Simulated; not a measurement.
# B started in the second kind of void in spinel ZnAl2O4, 57 atoms, charge 0

How does the host give way around this defect, and what happens to the levels at the gap? The levels of theory are PBEsol and HSE06.

Method: density functional theory, PAW datasets, plane waves.

### 1 The system as built

57 atoms (8 Zn, 16 Al, 32 O, 1 B); a = 8.091 Å, b = 8.091 Å, c = 8.091 Å, α = 90.00°, β = 90.00°, γ = 90.00°. All atoms were shaken off their sites by about 0.02 Å along each axis. Defect site 1: (0.500, 0.708, 0.292). Starting moments add up to 1 μB.

Steps to follow: (2) PBEsol relaxation at the single k point (¼, ¼, ¼), on 8 threads of Intel Xeon Platinum 8259CL at 2.50GHz; (3) HSE06 single point at the single k point (¼, ¼, ¼), on 8 threads of Intel Xeon Platinum 8259CL at 2.50GHz.

### 2 Relaxation of the positions (PBEsol)

Contents of in.yaml:

```yaml
crystal:
  lattice:
    - [8.090807, 0.000000, 0.000000]
    - [0.000000, 8.090807, 0.000000]
    - [0.000000, 0.000000, 8.090807]
  atoms:
    - { symbol: Zn, position: [0.879284, 0.374709, 0.375753] }
    - { symbol: Zn, position: [0.377677, 0.871559, 0.378840], spin: 0.125 }
    - { symbol: Zn, position: [0.374985, 0.375554, 0.876269] }
    - { symbol: Zn, position: [0.124151, 0.125644, 0.127578] }
    - { symbol: Zn, position: [0.874881, 0.877285, 0.876248] }
    - { symbol: Zn, position: [0.622378, 0.620481, 0.125669], spin: 0.125 }
    - { symbol: Zn, position: [0.620719, 0.122803, 0.622361] }
    - { symbol: Zn, position: [0.124398, 0.627981, 0.623126] }
    - { symbol: Al, position: [0.499822, 0.000084, 0.999417] }
    - { symbol: Al, position: [0.747688, 0.249207, 0.001375] }
    - { symbol: Al, position: [0.753390, 0.997965, 0.248227] }
    - { symbol: Al, position: [0.996578, 0.499416, 0.996544] }
    - { symbol: Al, position: [0.250238, 0.754464, 0.002437] }
    - { symbol: Al, position: [0.003908, 0.000662, 0.501764] }
    - { symbol: Al, position: [0.496680, 0.500053, 0.496737], spin: 0.125 }
    - { symbol: Al, position: [0.252217, 0.246172, 0.503629] }
    - { symbol: Al, position: [0.248310, 0.501009, 0.252407] }
    - { symbol: Al, position: [0.502921, 0.248580, 0.247236] }
    - { symbol: Al, position: [0.749218, 0.754206, 0.499991] }
    - { symbol: Al, position: [0.253615, 0.000211, 0.749134] }
    - { symbol: Al, position: [0.751064, 0.495497, 0.747113] }
    - { symbol: Al, position: [0.997289, 0.748501, 0.252273] }
    - { symbol: Al, position: [0.997069, 0.250592, 0.748812] }
    - { symbol: Al, position: [0.500862, 0.750275, 0.749296] }
    - { symbol: O, position: [0.512773, 0.014029, 0.236340] }
    - { symbol: O, position: [0.733333, 0.240180, 0.234438] }
    - { symbol: O, position: [0.512406, 0.237877, 0.010036] }
    - { symbol: O, position: [0.732048, 0.016785, 0.013210] }
    - { symbol: O, position: [0.011790, 0.511235, 0.238537] }
    - { symbol: O, position: [0.234127, 0.735595, 0.232828], spin: 0.125 }
    - { symbol: O, position: [0.017356, 0.735060, 0.009864] }
    - { symbol: O, position: [0.234228, 0.517358, 0.012183] }
    - { symbol: O, position: [0.014086, 0.018156, 0.732844] }
    - { symbol: O, position: [0.234855, 0.237296, 0.736552] }
    - { symbol: O, position: [0.017526, 0.234838, 0.515580] }
    - { symbol: O, position: [0.237182, 0.010358, 0.516763] }
    - { symbol: O, position: [0.263345, 0.264877, 0.266342] }
    - { symbol: O, position: [0.486804, 0.484527, 0.260428], spin: 0.125 }
    - { symbol: O, position: [0.486435, 0.265883, 0.483139] }
    - { symbol: O, position: [0.263880, 0.489017, 0.487897] }
    - { symbol: O, position: [0.517335, 0.512124, 0.736089] }
    - { symbol: O, position: [0.733280, 0.733863, 0.735976] }
    - { symbol: O, position: [0.510677, 0.737275, 0.514678], spin: 0.125 }
    - { symbol: O, position: [0.738201, 0.511507, 0.510429] }
    - { symbol: O, position: [0.766286, 0.763452, 0.264617], spin: 0.125 }
    - { symbol: O, position: [0.989913, 0.987065, 0.263947] }
    - { symbol: O, position: [0.984748, 0.763496, 0.482303] }
    - { symbol: O, position: [0.763655, 0.987460, 0.488644] }
    - { symbol: O, position: [0.762996, 0.264600, 0.762473] }
    - { symbol: O, position: [0.985880, 0.486660, 0.770368] }
    - { symbol: O, position: [0.985207, 0.264415, 0.986665] }
    - { symbol: O, position: [0.762868, 0.487988, 0.987946] }
    - { symbol: O, position: [0.268243, 0.762827, 0.766359] }
    - { symbol: O, position: [0.487190, 0.986534, 0.765266] }
    - { symbol: O, position: [0.487822, 0.761172, 0.988973] }
    - { symbol: O, position: [0.265726, 0.985213, 0.988181] }
    - { symbol: B, position: [0.500270, 0.710389, 0.289320], spin: 0.125 }
  symmetry: { detect: false }
kpoints:
  mp_grid: { grid: [1, 1, 1], shift: [0.25, 0.25, 0.25] }
hamiltonian:
  xc: pbesol
magnetization:
  spin_polarized: true
scf:
  occupations: { method: fermi_dirac, width: 0.01 }
relax:
  f_tol: 0.03
  max_steps: 80
  escape_saddle: false
  adjacent_minimum: "off"
output:
  forces: true
  eigenvalues: true
  populations: true
```

Command:

```bash
dft run in.yaml --threads 8 --pin off --max-ram 13300MiB --runs-dir r --events-out ev --progress --plain
```

Log:

```text
Pseudopotentials: kind: paw
Functional definition: PBEsol
  exchange = pbesol_x
  correlation = pbesol_c
Crystal: 57 atoms, lattice volume = 529.634 Å³
Basis set: ecut = 420 eV, 10395 PW (Γ), exchange–correlation on 120×120×120 points (8 copies of the dense FFT grid, shifted against one another)
Bands: 227, of which v1, the nominal top of the filled ones, is band 170 counted from 1 (169 counted from 0)
Symmetry: 1 space group operations
k-points: 1
Non-local potential: Zn, projectors of the file, l = 0: 2, l = 1: 2, l = 2: 3, l = 3: 1
Non-local potential: Al, projectors of the file, l = 0: 2, l = 1: 2, l = 2: 1
Non-local potential: O, projectors of the file, l = 0: 2, l = 1: 2, l = 2: 1
Non-local potential: B, projectors of the file, l = 0: 2, l = 1: 2, l = 2: 1
PAW form: soft (Blöchl's): semilocal exchange-correlation on the pseudo side does not see the compensation charge
PAW frozen core: Zn, regenerated for the run's functional, and the local potential with it (the file was generated under x = pbe(κ = 0.804, μ = 0.2195149727645171), c = pbe(β = 0.06672455060314922))
PAW frozen core: Al, regenerated for the run's functional, and the local potential with it (the file was generated under x = pbe(κ = 0.804, μ = 0.2195149727645171), c = pbe(β = 0.06672455060314922))
PAW frozen core: O, regenerated for the run's functional, and the local potential with it (the file was generated under x = pbe(κ = 0.804, μ = 0.2195149727645171), c = pbe(β = 0.06672455060314922))
PAW frozen core: B, regenerated for the run's functional, and the local potential with it (the file was generated under x = pbe(κ = 0.804, μ = 0.2195149727645171), c = pbe(β = 0.06672455060314922))
PAW one-centre angular grid: Zn, 590 points (default); XC on 64 Gauss nodes
PAW one-centre angular grid: Al, 110 points (default); XC on 64 Gauss nodes
PAW one-centre angular grid: O, 110 points (default); XC on 64 Gauss nodes
PAW one-centre angular grid: B, 110 points (default); XC on 64 Gauss nodes
Initial density: superposition of atomic densities (chi_scale 0.1, normalization cell, long waves kept (reshape's long-wave potential 0.28 eV rms))
Starting moments: Σ|m| = 1 μB on 8 of 57 sites
Initial wavefunctions: pseudopotential atomic-orbital guess
Functional: x = pbesol(κ = 0.804, μ = 0.12345679012345678), c = pbesol(β = 0.046)
SCF iter   1: F=—  HF=-52818.219993 eV  |F-HF|=—  |Δ(HF+E_count)|=         —  Δρ=5.81e-2 (↑5.79e-2 ↓5.81e-2)  dr2=5.93e1  dr2_m=1.81e-1  M=0.999 μB ∫|m|=1.038 μB  β_m=0.30  ethr=3.10e-3  ⟨swp⟩=6.0  Hψ=1850  notcnv=0  defer=60
preconditioner: auto → Resta (q_TF=auto, 2.533 Å⁻¹)  ε∞=4.1  [insulator: Δε(μ)=0.155 eV  Ē_g=16.961 eV  σ=0.010 eV  W_gap=1.00  n_scr=146 (ndim 8)  ℏωp=29.7 eV  f_vac=0.000  D(μ)=0.09/eV (n_scr^D=0)  ε∞_Penn≈4.1]
spin=Collinear: Resta preconditioning applied to the charge; magnetization (m = ρ↑ − ρ↓) channel mixes plain (no charge-response kernel on spin).
SCF iter   2: F=—  HF=-52804.324076 eV  |F-HF|=—  |Δ(HF+E_count)|=    1.39e1  Δρ=3.23e-2 (↑3.23e-2 ↓3.19e-2)  dr2=2.01e1  dr2_m=9.49e-2  M=1.000 μB ∫|m|=1.042 μB  β_m=0.30  ethr=3.10e-3  ⟨swp⟩=2.0  Hψ=812  notcnv=0  defer=102
SCF iter   3: F=—  HF=-52798.120355 eV  |F-HF|=—  |Δ(HF+E_count)|=    6.20e0  Δρ=1.30e-2 (↑1.30e-2 ↓1.23e-2)  dr2=1.73e0  dr2_m=4.34e-2  M=1.000 μB ∫|m|=1.039 μB  β_m=0.30  ethr=3.10e-3  ⟨swp⟩=3.0  Hψ=810  notcnv=0  defer=102
SCF iter   4: F=—  HF=-52797.554344 eV  |F-HF|=—  |Δ(HF+E_count)|=   5.66e-1  Δρ=4.42e-3 (↑3.84e-3 ↓4.42e-3)  dr2=2.31e-1  dr2_m=2.21e-2  M=0.998 μB ∫|m|=1.033 μB  β_m=0.30  ethr=5.11e-4  ⟨swp⟩=2.5  Hψ=816  notcnv=0  defer=100
SCF iter   5: F=—  HF=-52797.541553 eV  |F-HF|=—  |Δ(HF+E_count)|=   1.28e-2  Δρ=4.06e-3 (↑4.06e-3 ↓3.42e-3)  dr2=1.40e-1  dr2_m=1.23e-2  M=0.999 μB ∫|m|=1.037 μB  β_m=0.30  ethr=6.81e-5  ⟨swp⟩=2.5  Hψ=645  notcnv=0  defer=100
SCF iter   6: F=—  HF=-52797.543641 eV  |F-HF|=—  |Δ(HF+E_count)|=   2.09e-3  Δρ=2.41e-3 (↑2.41e-3 ↓1.98e-3)  dr2=3.68e-2  dr2_m=7.91e-3  M=1.000 μB ∫|m|=1.046 μB  β_m=0.30  ethr=4.12e-5  ⟨swp⟩=2.5  Hψ=596  notcnv=0  defer=100
SCF iter   7: F=—  HF=-52797.557836 eV  |F-HF|=—  |Δ(HF+E_count)|=   1.42e-2  Δρ=1.58e-3 (↑1.58e-3 ↓1.33e-3)  dr2=1.40e-2  dr2_m=4.46e-3  M=1.000 μB ∫|m|=1.048 μB  β_m=0.30  ethr=1.09e-5  ⟨swp⟩=2.5  Hψ=729  notcnv=0  defer=100
Mixer restart at iter 7: flushing history
spin-set hold released at iteration 7 (site moments contracting): the magnetisation degrees of freedom join the quasi-Newton model from the next iteration; the mixer history was flushed
SCF iter   8: F=—  HF=-52797.556595 eV  |F-HF|=—  |Δ(HF+E_count)|=   1.24e-3  Δρ=1.17e-3 (↑1.17e-3 ↓9.93e-4)  dr2=7.53e-3  dr2_m=2.60e-3  M=1.000 μB ∫|m|=1.051 μB  β_m=0.65  ethr=4.13e-6  ⟨swp⟩=2.0  Hψ=502  notcnv=0  defer=100
SCF iter   9: F=—  HF=-52797.557141 eV  |F-HF|=—  |Δ(HF+E_count)|=   5.45e-4  Δρ=2.03e-4 (↑1.97e-4 ↓2.03e-4)  dr2=2.41e-4  dr2_m=7.61e-5  M=1.000 μB ∫|m|=1.058 μB  β_m=0.62  ethr=2.22e-6  ⟨swp⟩=2.5  Hψ=679  notcnv=0  defer=100
SCF iter  10: F=—  HF=-52797.557204 eV  |F-HF|=—  |Δ(HF+E_count)|=   6.34e-5  Δρ=1.02e-4 (↑1.01e-4 ↓1.02e-4)  dr2=4.49e-5  dr2_m=3.39e-5  M=1.000 μB ∫|m|=1.058 μB  β_m=0.73  ethr=7.12e-8  ⟨swp⟩=2.0  Hψ=629  notcnv=0  defer=100
SCF iter  11: F=—  HF=-52797.557292 eV  |F-HF|=—  |Δ(HF+E_count)|=   8.81e-5  Δρ=6.56e-5 (↑6.56e-5 ↓5.95e-5)  dr2=3.95e-5  dr2_m=7.39e-6  M=1.000 μB ∫|m|=1.059 μB  β_m=0.68  ethr=6.64e-9  ⟨swp⟩=14.0  Hψ=3025  notcnv=0
SCF iter  12: F=—  HF=-52797.557300 eV  |F-HF|=—  |Δ(HF+E_count)|=   7.77e-6  Δρ=1.73e-5 (↑1.73e-5 ↓1.58e-5)  dr2=1.93e-6  dr2_m=9.05e-7  M=1.000 μB ∫|m|=1.059 μB  β_m=0.74  ethr=6.64e-9  ⟨swp⟩=4.0  Hψ=1753  notcnv=0
SCF iter  13: F=—  HF=-52797.557302 eV  |F-HF|=—  |Δ(HF+E_count)|=   2.04e-6  Δρ=9.70e-6 (↑9.70e-6 ↓9.39e-6)  dr2=8.06e-7  dr2_m=1.58e-7  M=1.000 μB ∫|m|=1.059 μB  β_m=0.71  ethr=5.69e-10  ⟨swp⟩=4.5  Hψ=1377  notcnv=0
SCF iter  14: F=-52797.557302 eV  HF=-52797.557302 eV  |F-HF|=1.51e-7  |Δ(HF+E_count)|=   1.64e-7  Δρ=4.50e-6 (↑4.48e-6 ↓4.50e-6)  dr2=1.42e-7  dr2_m=4.75e-8  M=1.000 μB ∫|m|=1.059 μB  ethr=2.38e-10  ⟨swp⟩=4.0  Hψ=1349  notcnv=0
SCF 1 converged in 14 iterations: F = -52797.557302 eV  dr2 = 1.42e-7
relax step   1: F+E_penalty+E_count = -52797.55730218 eV  Δ(F+E_penalty+E_count) = +0.000e0 eV  max|allowed force component| = 4.257e0 eV/Å  Δτ_max = 0.0000 Å  (14 SCF iters, dr2 threshold 2.25e-5 eV, accepted)
[... from here on, the SCF cycles and remarks between the steps are left out ...]
relax step   2: F+E_penalty+E_count = -52799.11397440 eV  Δ(F+E_penalty+E_count) = -1.557e0 eV  max|allowed force component| = 2.659e0 eV/Å  Δτ_max = 0.0707 Å  (6 SCF iters, dr2 threshold 1.00e-4 eV, accepted)
relax step   3: F+E_penalty+E_count = -52800.67607703 eV  Δ(F+E_penalty+E_count) = -1.562e0 eV  max|allowed force component| = 1.422e0 eV/Å  Δτ_max = 0.1942 Å  (7 SCF iters, dr2 threshold 1.00e-4 eV, accepted)
relax step   4: F+E_penalty+E_count = -52801.01994449 eV  Δ(F+E_penalty+E_count) = -3.439e-1 eV  max|allowed force component| = 1.030e0 eV/Å  Δτ_max = 0.1894 Å  (7 SCF iters, dr2 threshold 1.00e-4 eV, accepted)
relax step   5: F+E_penalty+E_count = -52801.12396720 eV  Δ(F+E_penalty+E_count) = -1.040e-1 eV  max|allowed force component| = 4.507e-1 eV/Å  Δτ_max = 0.0600 Å  (5 SCF iters, dr2 threshold 1.00e-4 eV, accepted)
relax step   6: F+E_penalty+E_count = -52801.16703381 eV  Δ(F+E_penalty+E_count) = -4.307e-2 eV  max|allowed force component| = 1.124e-1 eV/Å  Δτ_max = 0.0465 Å  (6 SCF iters, dr2 threshold 3.89e-5 eV, accepted)
relax step   7: F+E_penalty+E_count = -52801.17159204 eV  Δ(F+E_penalty+E_count) = -4.558e-3 eV  max|allowed force component| = 1.156e-1 eV/Å  Δτ_max = 0.0234 Å  (8 SCF iters, accepted)
relax step   8: F+E_penalty+E_count = -52801.17297215 eV  Δ(F+E_penalty+E_count) = -1.380e-3 eV  max|allowed force component| = 3.866e-2 eV/Å  Δτ_max = 0.0121 Å  (7 SCF iters, accepted)
relax step   9: F+E_penalty+E_count = -52801.17372738 eV  Δ(F+E_penalty+E_count) = -7.552e-4 eV  max|allowed force component| = 1.655e-2 eV/Å  Δτ_max = 0.0071 Å  (7 SCF iters, accepted)
SCF converged after 7 iterations
Magnetization: 1.0000 μB (170.0000 up, 169.0000 down)
Absolute magnetization: 1.0741 μB (∫|ρ↑−ρ↓|, with the PAW one-centre terms)
Spin contamination: 0.0034 ħ² per cell (⟨S²⟩ above its minimum at these occupations)
Per-site moments (μB) at R_I (Å): [(0.0004587098782775537, 0.7924674154787311), (0.032915046837083545, 0.8011500552616501), (8.421333235003617e-5, 0.7922594025440394), (0.00020728597112157132, 0.7941493421920167), (0.00020875205100708762, 0.7942051588620906), (0.03279227670746171, 0.80096336603023), (8.230659884304814e-5, 0.7922437162801454), (0.0004548610291560927, 0.7924440715575775), (5.0495014 [...]
Free energy (F): -52801.173727 eV
Harris-Foulkes:  -52801.173727 eV  (|F-HF|=7.28e-10)
Internal energy: -52801.173727 eV  (E = F + TS)
E sigma→0 (E₀):  -52801.173727 eV
Fermi energy:    12.281169 eV
--- Per-component energies (eV) ---
  E_band       = 588.634964
  E_kinetic    = 7231.253291
  E_local      = -24639.078012  (includes V_loc(G=0)·N_el)
  E_nonlocal   = 6669.473003
  E_hartree    = 9870.402189
  E_xc         = -4124.535125
  E_vxc        = -3978.454465  (∫ρ·V_xc dr)
  E_paw        = -26597.631232  (= ΣΔE_a)
  E_vpaw       = -4435.442368  (= ΣTr[D̂ρ^β])
  E_aug_tail   = 0.077177  (compensation charges beyond the density's cutoff)
  E_ewald      = -21218.964007
  E_core_change = 7.828988  (= ΣΔE_core)
  E_smearing   = -0.000000  (= −TS)
  E_closure    = 0.000000  (closes the sum)
  Σ components = -52801.173727   (vs F -52801.173727, Δ=0.00e0)
--- Forces (eV/Å), atoms counted from 1 ---
  atom   1  Zn     0.00093304    -0.00058313    -0.00078759
  atom   2  Zn    -0.00346705     0.00116084    -0.00264335
  atom   3  Zn     0.00219417    -0.00142236    -0.00089995
  atom   4  Zn     0.00150124     0.00128998     0.00061438
  atom   5  Zn    -0.00131190    -0.00051124    -0.00169759
  atom   6  Zn     0.00233436     0.00274136     0.00026703
  atom   7  Zn    -0.00205978     0.00016316     0.00125473
  atom   8  Zn    -0.00103450     0.00075294     0.00055869
  atom   9  Al    -0.00001791     0.00131667    -0.00077887
  atom  10  Al     0.00212562     0.00082355    -0.00341371
  atom  11  Al    -0.00168691    -0.00003874    -0.00257691
  atom  12  Al     0.00117169    -0.00222137    -0.00123282
  atom  13  Al     0.00040139     0.00259865     0.00207685
  atom  14  Al    -0.00068275     0.00124455     0.00254672
  atom  15  Al     0.00003200    -0.01556737     0.01654931
  atom  16  Al    -0.00029088    -0.00141957     0.00019141
  atom  17  Al     0.00190265    -0.00037152    -0.00103989
  atom  18  Al    -0.00235737    -0.00462339    -0.00042481
  atom  19  Al    -0.00162601     0.00071358     0.00346361
  atom  20  Al    -0.00235277     0.00361313    -0.00077500
  atom  21  Al     0.00011416    -0.00009933     0.00106351
  atom  22  Al     0.00184057    -0.00178176     0.00147094
  atom  23  Al     0.00013847    -0.00109518     0.00085923
  atom  24  Al     0.00256596     0.00168774     0.00356509
  atom  25  O      0.00021802    -0.00201309     0.00146747
  atom  26  O      0.00087613    -0.00161103     0.00027091
  atom  27  O     -0.00062839    -0.00065072     0.00223066
  atom  28  O     -0.00144344    -0.00012143     0.00076031
  atom  29  O     -0.00221280     0.00064260    -0.00023544
  atom  30  O     -0.00373870     0.00335935    -0.00162544
  atom  31  O     -0.00057110     0.00054228     0.00069774
  atom  32  O      0.00126854     0.00011420     0.00252746
  atom  33  O     -0.00039807    -0.00123526    -0.00047602
  atom  34  O      0.00024084     0.00006344    -0.00130580
  atom  35  O     -0.00052043     0.00020178    -0.00183371
  atom  36  O      0.00483254    -0.00347668    -0.00033705
  atom  37  O      0.00131693     0.00063849     0.00099201
  atom  38  O     -0.00475081     0.00380112    -0.01020956
  atom  39  O     -0.00298688     0.00237166    -0.00304086
  atom  40  O      0.00836581    -0.00055868    -0.00425344
  atom  41  O      0.00328822     0.00244905    -0.00231125
  atom  42  O     -0.00122094    -0.00134632    -0.00119870
  atom  43  O      0.00631542     0.00797792    -0.00498365
  atom  44  O     -0.00881199     0.00436905    -0.00045029
  atom  45  O      0.00358092     0.00013072    -0.00463706
  atom  46  O     -0.00001328    -0.00080161    -0.00068260
  atom  47  O      0.00196835     0.00012125    -0.00110092
  atom  48  O     -0.00147153    -0.00281367    -0.00087741
  atom  49  O     -0.00034754     0.00111381    -0.00001107
  atom  50  O      0.00054425     0.00157491    -0.00046202
  atom  51  O      0.00047956     0.00030003     0.00167201
  atom  52  O     -0.00565485     0.00004447     0.00456903
  atom  53  O     -0.00142849    -0.00029299     0.00192163
  atom  54  O      0.00038889    -0.00150370     0.00128566
  atom  55  O      0.00040247    -0.00257257     0.00407720
  atom  56  O      0.00143230    -0.00052636     0.00043389
  atom  57  B      0.00031048     0.00131126    -0.00105951
  max |Σ_I F_I| component: 2.55e-5 eV/Å
--- Band table (eV) ---
  k-point 0 ↑: bands = [... 157 lower levels ..., "6.9450", "7.0077", "7.0099", "7.0530", "7.0761", "7.0892", "7.1976", "7.2511", "7.2741", "7.4398", "7.4890", "10.2133", "11.9235", "12.6559", "13.8650", "13.9093", "14.1168", "14.3584", "14.4909", "14.7149", "14.9545", "15.3171", "15.4124", "15.5979", ... 46 higher levels ...]
[... 1 line left out ...]
--- Relaxed structure (9 steps of the walk, 9 accepted, 0 SCFs on fresh bases) ---
  F+E_penalty+E_count = -52801.17372738 eV   max|allowed force component| = 1.655e-2 eV/Å
  atoms:
    - { symbol: Zn, position: [0.8768085628202306, 0.3730151913420383, 0.3752035339768207] }
    - { symbol: Zn, position: [0.36157847982163566, 0.8848330048304994, 0.34981237710396673] }
[... 3 atoms left out ...]
    - { symbol: Zn, position: [0.6386163073396821, 0.6502942097630008, 0.11511407312305619] }
[... 8 atoms left out ...]
    - { symbol: Al, position: [0.49999103369725745, 0.47369331595272857, 0.5263874297191733] }
[... 14 atoms left out ...]
    - { symbol: O, position: [0.2161166785564383, 0.7379202435875375, 0.22108376169775557] }
[... 7 atoms left out ...]
    - { symbol: O, position: [0.4697733121631636, 0.49116761569270456, 0.2940068996722597] }
[... 4 atoms left out ...]
    - { symbol: O, position: [0.5301729949368935, 0.706127222321382, 0.5087829769619141] }
[... 1 atom left out ...]
    - { symbol: O, position: [0.7839662643430744, 0.7790868695637791, 0.26213438140708206] }
[... 9 atoms left out ...]
    - { symbol: O, position: [0.4851556122419886, 0.7703419844066657, 0.9735934887112996] }
[... 1 atom left out ...]
    - { symbol: B, position: [0.5000794151652639, 0.6761347564342403, 0.3236471739568551] }
--- Löwdin populations: 57 sites ---
  site symbol       q [e]    m [muB]
     0     Zn     10.4825     0.0002
     1     Zn     10.5375     0.0473
[... 3 atoms left out ...]
     5     Zn     10.5378     0.0471
[... 8 atoms left out ...]
    14     Al      1.7842    -0.0013
[... 14 atoms left out ...]
    29      O      6.8762     0.0596
[... 7 atoms left out ...]
    37      O      6.6278     0.0567
[... 4 atoms left out ...]
    42      O      6.6284     0.0569
[... 1 atom left out ...]
    44      O      6.8763     0.0593
[... 9 atoms left out ...]
    54      O      6.8840     0.0076
[... 1 atom left out ...]
    56      B      3.5119     0.5780
  spilling = 0.008305 (of n_electrons = 339.000000)
```

Run time: 66 s. Hardware: 8 threads of Intel Xeon Platinum 8259CL at 2.50GHz, shared host; peak memory 1.7 GiB.

Step by step:

```csv
accepted step,energy change (eV),largest force component (eV/Å),SCF cycles
1,0.000,4.257,14
2,-1.557,2.659,6
3,-3.119,1.422,7
4,-3.463,1.030,7
5,-3.567,0.451,5
6,-3.610,0.112,6
7,-3.614,0.116,8
8,-3.616,0.039,7
9,-3.616,0.017,7
```

Largest shifts, less the median shift:

```csv
atom,shift (Å),dx,dy,dz
B57,0.404,-0.001,-0.286,0.284
Al15,0.333,0.027,-0.222,0.247
O38,0.314,-0.138,0.045,0.278
O43,0.308,0.158,-0.261,-0.041
Zn2,0.280,-0.130,0.098,-0.228
Zn6,0.278,0.132,0.232,-0.079
O45,0.186,0.143,0.117,-0.013
O30,0.171,-0.146,0.010,-0.088
```

Distances from the placed atom B57:

```csv
atom,before (Å),after (Å),own shift (Å)
O38,1.846,1.535,0.309
O43,1.838,1.537,0.301
Zn6,1.805,2.036,0.288
Zn2,1.791,2.038,0.289
Al15,2.390,2.318,0.322
O30,2.211,2.493,0.175
O45,2.204,2.493,0.192
Al17,2.667,2.607,0.100
```

Spacing of the frontier levels at the single k point (¼, ¼, ¼): 0.72 eV (11.924 to 12.641 eV).

Where the spin sits (Löwdin, μB): B57 +0.58, O30 +0.06, O45 +0.06, O43 +0.06, O38 +0.06, Zn2 +0.05.

(Continued in part 2 of 2.)
